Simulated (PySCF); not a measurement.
**Solver options tried on SrSi⁻**

Aim: find out which solver settings change the answer for SrSi⁻.

Program: PySCF 2.14.0. Level of theory: each script names its method and basis. These are calculated values, not measurements.

7 further runs of the same task are left out: 7 that didn't finish.

## Step 1: Where the work starts

SrSi⁻: 2 atoms, charge -1, spin multiplicity 2.

Bond lengths: Sr1–Si2 3.364 Å.

## Step 2: The base run

input.py reads:

```python
from pyscf import gto, scf, mp

mol = gto.M(
    atom='Sr 0 0 0; Si 0 0 3.364',
    basis='def2-svpd',
    ecp={'Sr': 'def2-svpd'},
    charge=-1,
    spin=1,
    verbose=4,
)
mf = scf.UHF(mol)
mf.kernel()
mp.MP2(mf, frozen=5).kernel()
mf.dip_moment()
print('orbital energies (hartree):', [e[max(0, n-3):n+3].round(4) for e, n in zip(mf.mo_energy, mol.nelec)])
```

On the command line:

```
python input.py
```

The log of this run is left out.

It gives: E(SCF) = -319.027600 Eh, E(MP2) − E(SCF) = -0.17370 Eh, ⟨S²⟩ = 0.780.

The bond length is a typed value, not an optimised one. The dipole of an ion depends on the origin.

## Step 3: Smearing width 0.05 hartree

Edit 1 changes smearing width: none → 0.05 hartree; step after the SCF: mp2 → none.

Edit input.py of step 2 so:

```diff
@@ -1,2 +1,2 @@
-from pyscf import gto, scf, mp
+from pyscf import gto, scf
 
@@ -11,4 +11,4 @@
 mf = scf.UHF(mol)
+mf = scf.addons.smearing_(mf, sigma=0.05, method='fermi')
 mf.kernel()
-mp.MP2(mf, frozen=5).kernel()
 mf.dip_moment()
```

On the command line:

```
python input.py
```

Log:

```text
PySCF version 2.14.0

[INPUT] verbose = 4
[INPUT] num. atoms = 2
[INPUT] num. electrons = 25
[INPUT] charge = -1
[INPUT] spin (= nelec alpha-beta = 2S) = 1
[INPUT] symmetry False subgroup None
[INPUT] Mole.unit = angstrom
[INPUT] Symbol           X                Y                Z      unit          X                Y                Z       unit  Magmom
[INPUT]  1 Sr     0.000000000000   0.000000000000   0.000000000000 AA    0.000000000000   0.000000000000   0.000000000000 Bohr   0.0
[INPUT]  2 Si     0.000000000000   0.000000000000   3.364000000000 AA    0.000000000000   0.000000000000   6.357038683037 Bohr   0.0

nuclear repulsion = 22.0228327969084
number of shells = 20
number of NR pGTOs = 94
number of NR cGTOs = 50
basis = def2-svpd
ecp = {'Sr': 'def2-svpd'}

******** <class 'pyscf.scf.smearing.SmearingUHF'> ********
method = SmearingUHF
initial guess = minao
damping factor = 0
level_shift factor = 0
DIIS = <class 'pyscf.scf.diis.CDIIS'>
diis_start_cycle = 1
diis_space = 8
diis_damp = 0
SCF conv_tol = 1e-09
SCF conv_tol_grad = None
SCF max_cycles = 50
direct_scf = True
direct_scf_tol = 1e-13
number electrons alpha = 13  beta = 12
Set gradient conv threshold to 3.16228e-05
init E= -307.782475677692
    sigma = 0.05  Optimized mu = -0.0420244788237  entropy = 9.96083966292
    Total E(T) = -318.322382499119  Free energy = -318.820424482265  E0 = -318.571403490692
cycle= 1 E= -318.322382499119  delta_E= -10.5  |g|= 1.26  |ddm|= 4.37
    sigma = 0.05  Optimized mu = -0.0542988592462  entropy = 11.9598464681
    Total E(T) = -317.637188297757  Free energy = -318.235180621162  E0 = -317.936184459459
cycle= 2 E= -317.637188297757  delta_E= 0.685  |g|= 1.48  |ddm|= 3.61
    sigma = 0.05  Optimized mu = -0.0366314389686  entropy = 5.74050645772
    Total E(T) = -318.345843075002  Free energy = -318.632868397888  E0 = -318.489355736445
cycle= 3 E= -318.345843075002  delta_E= -0.709  |g|= 1.57  |ddm|= 2.19
    sigma = 0.05  Optimized mu = 0.0258862752617  entropy = 9.07258258001
    Total E(T) = -318.64372473413  Free energy = -319.09735386313  E0 = -318.87053929863
cycle= 4 E= -318.64372473413  delta_E= -0.298  |g|= 0.614  |ddm|= 1.63
    sigma = 0.05  Optimized mu = -0.004518745351  entropy = 9.63437745088
    Total E(T) = -318.734769596467  Free energy = -319.216488469011  E0 = -318.975629032739
cycle= 5 E= -318.734769596467  delta_E= -0.091  |g|= 0.142  |ddm|= 1.06
    sigma = 0.05  Optimized mu = 0.00439525864992  entropy = 9.49031349216
    Total E(T) = -318.754178447867  Free energy = -319.228694122475  E0 = -318.991436285171
cycle= 6 E= -318.754178447867  delta_E= -0.0194  |g|= 0.068  |ddm|= 0.196
    sigma = 0.05  Optimized mu = 0.00263079454245  entropy = 9.26044501557
    Total E(T) = -318.77055953059  Free energy = -319.233581781369  E0 = -319.002070655979
cycle= 7 E= -318.77055953059  delta_E= -0.0164  |g|= 0.0125  |ddm|= 0.162
    sigma = 0.05  Optimized mu = 0.00309049699646  entropy = 9.17814006754
    Total E(T) = -318.776037114379  Free energy = -319.234944117757  E0 = -319.005490616068
cycle= 8 E= -318.776037114379  delta_E= -0.00548  |g|= 0.012  |ddm|= 0.0586
    sigma = 0.05  Optimized mu = 0.00314064899002  entropy = 9.09373529938
    Total E(T) = -318.781402933821  Free energy = -319.23608969879  E0 = -319.008746316305
cycle= 9 E= -318.781402933821  delta_E= -0.00537  |g|= 0.00756  |ddm|= 0.0697
    sigma = 0.05  Optimized mu = 0.00477085924337  entropy = 8.93154807402
    Total E(T) = -318.790475339949  Free energy = -319.23705274365  E0 = -319.0137640418
cycle= 10 E= -318.790475339949  delta_E= -0.00907  |g|= 0.00485  |ddm|= 0.153
    sigma = 0.05  Optimized mu = 0.00396205695648  entropy = 8.9451833714
    Total E(T) = -318.789816800499  Free energy = -319.237075969069  E0 = -319.013446384784
[... 15 lines of further cycles left out ...]
cycle= 16 E= -318.790587438713  delta_E= -8.85e-06  |g|= 3.88e-06  |ddm|= 0.000168
    sigma = 0.05  Optimized mu = 0.00410855851407  entropy = 8.92980677559
    Total E(T) = -318.790590269857  Free energy = -319.237080608636  E0 = -319.013835439246
cycle= 17 E= -318.790590269857  delta_E= -2.83e-06  |g|= 2.42e-06  |ddm|= 2.54e-05
    sigma = 0.05  Optimized mu = 0.00410853957464  entropy = 8.92981519109
    Total E(T) = -318.790589849085  Free energy = -319.237080608639  E0 = -319.013835228862
cycle= 18 E= -318.790589849085  delta_E= 4.21e-07  |g|= 4.04e-07  |ddm|= 6.62e-06
    sigma = 0.05  Optimized mu = 0.00410855414508  entropy = 8.92981657573
    Total E(T) = -318.790589779853  Free energy = -319.23708060864  E0 = -319.013835194246
cycle= 19 E= -318.790589779853  delta_E= 6.92e-08  |g|= 7.48e-08  |ddm|= 1.68e-06
    sigma = 0.05  Optimized mu = 0.00410855372306  entropy = 8.92981635877
    Total E(T) = -318.790589790701  Free energy = -319.237080608639  E0 = -319.01383519967
cycle= 20 E= -318.790589790701  delta_E= -1.08e-08  |g|= 6.3e-08  |ddm|= 2.7e-07
    sigma = 0.05  Optimized mu = 0.00410855629439  entropy = 8.92981650274
    Total E(T) = -318.790589783503  Free energy = -319.23708060864  E0 = -319.013835196071
cycle= 21 E= -318.790589783503  delta_E= 7.2e-09  |g|= 4.12e-08  |ddm|= 1.25e-07
    sigma = 0.05  Optimized mu = 0.00410855748508  entropy = 8.929816189
    Total E(T) = -318.790589799189  Free energy = -319.237080608639  E0 = -319.013835203914
cycle= 22 E= -318.790589799189  delta_E= -1.57e-08  |g|= 7.76e-08  |ddm|= 1.48e-07
    sigma = 0.05  Optimized mu = 0.00410856045707  entropy = 8.92981628208
    Total E(T) = -318.790589794535  Free energy = -319.237080608639  E0 = -319.013835201587
cycle= 23 E= -318.790589794535  delta_E= 4.65e-09  |g|= 6.7e-08  |ddm|= 9.76e-08
    sigma = 0.05  Optimized mu = 0.00410856155784  entropy = 8.92981669176
    Total E(T) = -318.790589774051  Free energy = -319.237080608639  E0 = -319.013835191345
cycle= 24 E= -318.790589774051  delta_E= 2.05e-08  |g|= 2.2e-08  |ddm|= 2.31e-07
    sigma = 0.05  Optimized mu = 0.00410856084424  entropy = 8.92981669014
    Total E(T) = -318.790589774133  Free energy = -319.23708060864  E0 = -319.013835191386
cycle= 25 E= -318.790589774133  delta_E= -8.15e-11  |g|= 1.75e-08  |ddm|= 2.16e-08
    sigma = 0.05  Optimized mu = 0.00410856003456  entropy = 8.92981680037
    Total E(T) = -318.790589768621  Free energy = -319.23708060864  E0 = -319.013835188631
Extra cycle  E= -318.790589768621  delta_E= 5.51e-09  |g|= 1.92e-08  |ddm|= 4.67e-08
converged SCF energy = -318.790589768621  <S^2> = 1.0658141e-13  2S+1 = 1

WARN: System has nonzero charge -1; the dipole moment is origin-dependent.
Location of origin: [0. 0. 0.]

Dipole moment(X, Y, Z, Debye): -0.00000, -0.00000, -3.26458
orbital energies (hartree): [array([-0.1238,  0.0329,  0.0458,  0.0458,  0.1057,  0.1057]), array([-0.4278, -0.1238,  0.0329,  0.0458,  0.0458,  0.1057])]
```

Wall time 0.84 s (1 thread, shared host).

This run: E(SCF) = -318.790590 Eh, ⟨S²⟩ = 0.000.

Smearing with one chemical potential does not keep the typed spin. The energy is that at the smeared occupations, without the entropy term. Smearing with one chemical potential need not keep the typed spin, and ⟨S²⟩ has no meaning at fractional occupations. Both spins end with the same levels: the smearing has lost the typed open shell.

## Step 4: DIIS space 20

Edit 2 changes DIIS space: default → 20.

Edit input.py of step 2 so:

```diff
@@ -11,2 +11,3 @@
 mf = scf.UHF(mol)
+mf.diis_space = 20
 mf.kernel()
```

On the command line:

```
python input.py
```

Log, shortened:

```text
[... 20 set-up lines left out, the same as in an earlier log ...]
******** <class 'pyscf.scf.uhf.UHF'> ********
method = UHF
[... 5 set-up lines left out, the same as in an earlier log ...]
diis_space = 20
[... 8 set-up lines left out, the same as in an earlier log ...]
init E= -307.782475677692
[... the frontier-level lines of each cycle are left out ...]

cycle= 1 E= -318.315765792179  delta_E= -10.5  |g|= 0.755  |ddm|=  2.9

cycle= 2 E= -317.14461098771  delta_E= 1.17  |g|= 0.826  |ddm|= 3.37
cycle= 3 E= -318.60117140103  delta_E= -1.46  |g|= 0.442  |ddm|= 2.58
cycle= 4 E= -318.922903402832  delta_E= -0.322  |g|= 0.181  |ddm|= 0.908
cycle= 5 E= -318.997443714677  delta_E= -0.0745  |g|= 0.0456  |ddm|= 0.666
cycle= 6 E= -319.008268632466  delta_E= -0.0108  |g|= 0.0436  |ddm|= 0.344
cycle= 7 E= -319.017142383403  delta_E= -0.00887  |g|= 0.0275  |ddm|= 0.224
cycle= 8 E= -319.02360643242  delta_E= -0.00646  |g|= 0.018  |ddm|= 0.21
cycle= 9 E= -319.027280492615  delta_E= -0.00367  |g|= 0.0111  |ddm|= 0.196
cycle= 10 E= -319.028526515341  delta_E= -0.00125  |g|= 0.00807  |ddm|= 0.127
[... 8 lines of further cycles left out ...]
cycle= 19 E= -319.027609725594  delta_E= 1.85e-06  |g|= 0.000799  |ddm|= 0.00175
cycle= 20 E= -319.0276005463  delta_E= 9.18e-06  |g|= 0.000476  |ddm|= 0.0183
cycle= 21 E= -319.027599669773  delta_E= 8.77e-07  |g|= 0.000313  |ddm|= 0.0145
cycle= 22 E= -319.027600032896  delta_E= -3.63e-07  |g|= 0.000158  |ddm|= 0.00494
cycle= 23 E= -319.027600249348  delta_E= -2.16e-07  |g|= 6.7e-05  |ddm|= 0.00184
cycle= 24 E= -319.027600341862  delta_E= -9.25e-08  |g|= 4.61e-05  |ddm|= 0.00129
cycle= 25 E= -319.027600378535  delta_E= -3.67e-08  |g|= 2.32e-05  |ddm|= 0.000851
cycle= 26 E= -319.027600386389  delta_E= -7.85e-09  |g|= 1.1e-05  |ddm|= 0.00037
cycle= 27 E= -319.027600387845  delta_E= -1.46e-09  |g|= 4.07e-06  |ddm|= 0.000174
cycle= 28 E= -319.027600387952  delta_E= -1.07e-10  |g|= 7.24e-07  |ddm|= 5.01e-05
Extra cycle  E= -319.027600387955  delta_E= -3.01e-12  |g|= 4.81e-07  |ddm|= 3.52e-06
converged SCF energy = -319.027600387955  <S^2> = 0.78021069  2S+1 = 2.0299859

******** <class 'pyscf.mp.ump2.UMP2'> ********
nocc = (np.int64(8), np.int64(7)), nmo = (45, 45)
frozen orbitals 5
E(UMP2) = -319.201301486181  E_corr = -0.173701098225816
E(SCS-UMP2) = -319.198103383644  E_corr = -0.170502995689385
E_corr(same-spin) = -0.043774987132609
E_corr(oppo-spin) = -0.129926111093208

WARN: System has nonzero charge -1; the dipole moment is origin-dependent.
Location of origin: [0. 0. 0.]

Dipole moment(X, Y, Z, Debye):  0.00000, -0.00000, -12.46322
orbital energies (hartree): [array([-0.1001, -0.0334, -0.0334,  0.1079,  0.1079,  0.1148]), array([-0.3356, -0.0193, -0.0193,  0.0943,  0.1243,  0.1243])]
```

It took 0.95 s on 1 thread, shared host.

This run: E(SCF) = -319.027600 Eh (no change), 28 cycles, E(MP2) − E(SCF) = -0.17370 Eh, ⟨S²⟩ = 0.780.

## Step 5: Point-group symmetry on

Edit 3 changes point-group symmetry: off → on.

Edit input.py of step 2 so:

```diff
@@ -8,2 +8,3 @@
     spin=1,
+    symmetry=True,
     verbose=4,
```

On the command line:

```
python input.py
```

Log:

```text
[lines on the frontier levels of each cycle are left out]
[... 7 set-up lines left out, the same as in an earlier log ...]
[INPUT] symmetry True subgroup None
[... 6 set-up lines left out, the same as in an earlier log ...]
point group symmetry = Coov
symmetry origin: [0.         0.         1.71151041]
symmetry axis x: [1. 0. 0.]
symmetry axis y: [0. 1. 0.]
symmetry axis z: [0. 0. 1.]
num. orbitals of irrep A1 = 20
num. orbitals of irrep E1x = 11
num. orbitals of irrep E1y = 11
num. orbitals of irrep E2x = 4
num. orbitals of irrep E2y = 4
[... 6 set-up lines left out, the same as in an earlier log ...]
******** <class 'pyscf.scf.uhf_symm.SymAdaptedUHF'> ********
method = SymAdaptedUHF
[... 13 set-up lines left out, the same as in an earlier log ...]
Freeze 0 electrons in irreps []
    25 free electrons in irreps A1 E1x E1y E2x E2y
[... 1 set-up line left out, the same as in an earlier log ...]
init E= -307.782475677692

cycle= 1 E= -318.315765792178  delta_E= -10.5  |g|= 0.755  |ddm|=  2.9

cycle= 2 E= -317.144610987711  delta_E= 1.17  |g|= 0.826  |ddm|= 3.37
cycle= 3 E= -318.59920058153  delta_E= -1.45  |g|= 0.444  |ddm|= 2.58
cycle= 4 E= -318.919097526895  delta_E= -0.32  |g|= 0.186  |ddm|= 0.898
cycle= 5 E= -318.997416010586  delta_E= -0.0783  |g|= 0.0462  |ddm|= 0.674
cycle= 6 E= -319.008691687534  delta_E= -0.0113  |g|= 0.0438  |ddm|= 0.351
cycle= 7 E= -319.0176804788  delta_E= -0.00899  |g|= 0.0274  |ddm|= 0.228
cycle= 8 E= -319.024208496901  delta_E= -0.00653  |g|= 0.0173  |ddm|= 0.217
cycle= 9 E= -319.027523609045  delta_E= -0.00332  |g|= 0.0115  |ddm|= 0.18
cycle= 10 E= -319.028803660462  delta_E= -0.00128  |g|= 0.00935  |ddm|= 0.112
[... 5 lines of further cycles left out ...]
cycle= 16 E= -319.027588100421  delta_E= -5.22e-06  |g|= 0.000696  |ddm|= 0.00674
cycle= 17 E= -319.027593356382  delta_E= -5.26e-06  |g|= 0.000551  |ddm|= 0.00708
cycle= 18 E= -319.027598252956  delta_E= -4.9e-06  |g|= 0.000336  |ddm|= 0.00741
cycle= 19 E= -319.027600218085  delta_E= -1.97e-06  |g|= 0.000161  |ddm|= 0.00739
cycle= 20 E= -319.027600362688  delta_E= -1.45e-07  |g|= 5.93e-05  |ddm|= 0.00193
cycle= 21 E= -319.027600396806  delta_E= -3.41e-08  |g|= 3.74e-05  |ddm|= 0.00075
cycle= 22 E= -319.027600399422  delta_E= -2.62e-09  |g|= 2.84e-05  |ddm|= 0.000227
cycle= 23 E= -319.027600392739  delta_E= 6.68e-09  |g|= 1.66e-05  |ddm|= 0.000262
cycle= 24 E= -319.027600389104  delta_E= 3.63e-09  |g|= 9.49e-06  |ddm|= 0.000177
cycle= 25 E= -319.027600388448  delta_E= 6.56e-10  |g|= 6.93e-06  |ddm|= 7.17e-05
Extra cycle  E= -319.027600388829  delta_E= -3.81e-10  |g|= 7.2e-06  |ddm|= 3.13e-05
converged SCF energy = -319.027600388829  <S^2> = 0.78015136  2S+1 = 2.0299274

******** <class 'pyscf.mp.ump2.UMP2'> ********
nocc = (np.int64(8), np.int64(7)), nmo = (45, 45)
frozen orbitals 5
E(UMP2) = -319.201303214779  E_corr = -0.173702825949584
E(SCS-UMP2) = -319.198104987479  E_corr = -0.170504598649511
E_corr(same-spin) = -0.0437755297961423
E_corr(oppo-spin) = -0.129927296153442

WARN: System has nonzero charge -1; the dipole moment is origin-dependent.
Location of origin: [0. 0. 0.]

Dipole moment(X, Y, Z, Debye):  0.00000,  0.00000, -12.46320
orbital energies (hartree): [array([-0.1001, -0.0334, -0.0334,  0.1079,  0.1079,  0.1148]), array([-0.3357, -0.0193, -0.0193,  0.0943,  0.1243,  0.1243])]
```

Run time: 0.94 s. Hardware: 1 thread, shared host.

Outcome: E(SCF) = -319.027600 Eh (no change), E(MP2) − E(SCF) = -0.17370 Eh, ⟨S²⟩ = 0.780.

## Step 6: Comparison

```
                        run  E(SCF) (hartree)  from base (eV)  cycles  gap, α spin (eV)                           after the SCF
                       base       -319.027600               0      32              3.84  MP2 correlation -4.727 eV, core frozen
smearing width 0.05 hartree       -318.790590  not comparable      25               n/a                                     n/a
              DIIS space 20       -319.027600          0.0000      28              3.84  MP2 correlation -4.727 eV, core frozen
    point-group symmetry on       -319.027600          0.0000      25              3.84  MP2 correlation -4.727 eV, core frozen
```

Wall time on 1 thread, shared host, start-up included: base 1 s; smearing width 0.05 hartree 0.84 s; DIIS space 20 0.95 s; point-group symmetry on 0.94 s.

Distance from each run's final energy (log10 hartree) by cycle:

```
                        run  cycle 1  cycle 2  cycle 3  cycle 5  cycle 8  cycle 12
                       base     -0.1      0.3     -0.4     -1.5     -2.4      -3.6
smearing width 0.05 hartree     -0.3      0.1     -0.4     -1.3     -1.8      -3.2
              DIIS space 20     -0.1      0.3     -0.4     -1.5     -2.4      -3.9
    point-group symmetry on     -0.1      0.3     -0.4     -1.5     -2.5      -3.7
```

In words: The SCF energy stays the same, to the digits that matter, with DIIS space 20 or point-group symmetry on. The base needs 32 cycles and the run with point-group symmetry on needs 25.
